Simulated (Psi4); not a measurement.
**CuCl (cuprous chloride): wB97M-V/cc-pVTZ**

What is the vertical singlet–triplet gap of CuCl (cuprous chloride) at wB97M-V/cc-pVTZ? 

The results are computed with Psi4 1.11.

**1. Starting point**

CuCl has 2 atoms, charge 0, and is taken as a singlet. As SMILES, `[Cl][Cu]`. Geometry: relaxed at PBE0-D4/def2-TZVP.

Bond lengths: Cl1–Cu2 2.076 Å.

**2. A single-point energy at wB97M-V/cc-pVTZ**

The input, run.py:

```python
import psi4

psi4.set_memory(1600000000)
psi4.set_num_threads(1)
psi4.set_output_file('clcu.out', False)

mol = psi4.geometry("""
0 1
Cl
Cu 1 2.075996
symmetry c1
""")

psi4.set_options({
    'basis': 'cc-pVTZ',
    'puream': True,
    'e_convergence': 1e-09,
    'd_convergence': 1e-08,
    'scf_type': 'pk',
    'dft_radial_points': 99,
    'dft_spherical_points': 590,
})

e = psi4.energy('WB97M-V')
print(f'WB97M-V energy: {e:.10f} Eh')
```

Run with:

```sh
$ python run.py
```

clcu.out:

```text
[...]
  Running in c1 symmetry.
[...]
  Nuclear repulsion =  125.667084551372000
[...]
  Multiplicity = 1
[...]
  Nalpha       = 23
  Nbeta        = 23
[...]
    Number of basis functions: 102
[...]
   @RKS iter   1: -2097.48221491943968    3.98007e-01   4.52458e-02 ADIIS/DIIS
[...]
   @RKS iter  15: -2100.71057059869509   -5.00222e-12   3.70380e-09 DIIS
[...]
    Orbital Energies [Eh]
    ---------------------
    Doubly Occupied:
       1A   -323.561216     2A   -101.829616     3A    -39.073623
       4A    -34.173670     5A    -34.173670     6A    -34.172769
       7A     -9.587030     8A     -7.288919     9A     -7.285261
      10A     -7.285261    11A     -4.480330    12A     -2.947812
      13A     -2.942597    14A     -2.942597    15A     -0.871941
      16A     -0.458320    17A     -0.436561    18A     -0.436561
      19A     -0.413976    20A     -0.413975    21A     -0.372243
      22A     -0.358298    23A     -0.358298
[...]
  @RKS Final Energy: -2100.71057059869509
   => Energetics <=
    Nuclear Repulsion Energy =            125.6670845513719996
    One-Electron Energy =               -3174.3604758973160642
    Two-Electron Energy =                1023.0340976602202545
    DFT Exchange-Correlation Energy =     -75.2449450864268670
    Empirical Dispersion Energy =           0.0000000000000000
    VV10 Nonlocal Energy =                  0.1936681734554994
    Total Energy =                      -2100.7105705986955400
[...]
 Multipole Moments:
 ------------------------------------------------------------------------------------
     Multipole            Electronic (a.u.)      Nuclear  (a.u.)        Total (a.u.)
 ------------------------------------------------------------------------------------
 L = 1.  Multiply by 2.5417464519 to convert [e a0] to [Debye]
 Dipole X            :          0.0000000            0.0000000            0.0000000
 Dipole Y            :          0.0000000            0.0000000            0.0000000
 Dipole Z            :          4.3372049           -2.2323121            2.1048928
 Magnitude           :                                                    2.1048928
[...]
```

On the terminal:

```text
WB97M-V energy: -2100.7105705987 Eh
```

Run time: 2.3 min. Hardware: 1 thread of AMD EPYC 9R45 (Zen 5), shared host; peak memory 1.8 GiB.

**3. The triplet, same level**

The input, job.dat:

```
memory 1600 mb

molecule {
  0 3
  Cl     1.69754098    -0.65233346     0.84357374
  Cu    -1.64179406     0.53857195    -0.83601484
  units au
  symmetry c1
  no_reorient
  no_com
}

set reference uks
set puream true
set e_convergence 1e-09
set d_convergence 1e-08
set scf_type pk
set dft_radial_points 99
set dft_spherical_points 590
set maxiter 200

e, wfn = energy("wb97m-v/cc-pVTZ", return_wfn=True)
```

Run with:

```sh
$ psi4 -i job.dat -o job.out -n 1
```

job.out:

```text
[...]
  Running in c1 symmetry.
[...]
  Nuclear repulsion =  125.667077138529862
[...]
  Multiplicity = 3
[...]
  Nalpha       = 24
  Nbeta        = 22
[...]
    Number of basis functions: 102
[...]
   @UKS iter   1: -2096.93761380289970    9.42607e-01   4.63316e-02 DIIS/ADIIS
[...]
   @UKS iter  17: -2100.61254559584449   -1.45519e-11   9.62434e-09 DIIS
[...]
   @S^2 Observed:                2.005167014E+00
[...]
    Orbital Energies [Eh]
    ---------------------
    Alpha Occupied:
       1A   -323.708144     2A   -101.891231     3A    -39.249554
       4A    -34.356221     5A    -34.354749     6A    -34.323715
       7A     -9.648921     8A     -7.351982     9A     -7.349556
      10A     -7.345886    11A     -4.653427    12A     -3.134710
      13A     -3.132550    14A     -3.076035    15A     -0.940369
      16A     -0.614740    17A     -0.595816    18A     -0.562504
      19A     -0.556473    20A     -0.551866    21A     -0.469150
      22A     -0.439518    23A     -0.426046    24A     -0.288316
    Alpha Virtual:
      25A      0.030071    26A      0.034982    27A      0.074104
[...]
  @UKS Final Energy: -2100.61254559584449
   => Energetics <=
    Nuclear Repulsion Energy =            125.6670771385298622
    One-Electron Energy =               -3169.3009256126542823
    Two-Electron Energy =                1017.9270741053734355
    DFT Exchange-Correlation Energy =     -75.0991459002192983
    Empirical Dispersion Energy =           0.0000000000000000
    VV10 Nonlocal Energy =                  0.1933746731260104
    Total Energy =                      -2100.6125455958444945
[...]
 Multipole Moments:
 ------------------------------------------------------------------------------------
     Multipole            Electronic (a.u.)      Nuclear  (a.u.)        Total (a.u.)
 ------------------------------------------------------------------------------------
 L = 1.  Multiply by 2.5417464519 to convert [e a0] to [Debye]
 Dipole X            :         18.3992269          -18.7538311           -0.3546041
 Dipole Y            :         -4.4024554            4.5289177            0.1264623
 Dipole Z            :          9.7253212           -9.9036768           -0.1783556
 Magnitude           :                                                    0.4165904
[...]
```

Run time: 2.4 min. Hardware: 1 thread of AMD EPYC 9R45 (Zen 5), shared host; peak memory 1.8 GiB.

**4. What came out**

At wB97M-V/cc-pVTZ:

```
                                        quantity           value
                           singlet: total energy  -2100.71057 Eh
                          singlet: dipole moment          5.35 D
                            singlet: HOMO energy        -9.75 eV
                            singlet: LUMO energy        -1.36 eV
                          singlet: HOMO–LUMO gap         8.39 eV
                           triplet: total energy  -2100.61255 Eh
                          triplet: dipole moment          1.06 D
     triplet: HOMO energy (highest over α and β)        -7.85 eV
      triplet: LUMO energy (lowest over α and β)        -3.59 eV
                                   triplet: ⟨S²⟩           2.005
vertical energy of the triplet above the singlet        2.667 eV
```

What this shows: At this shape the triplet lies 2.67 eV (257 kJ/mol) above the singlet.
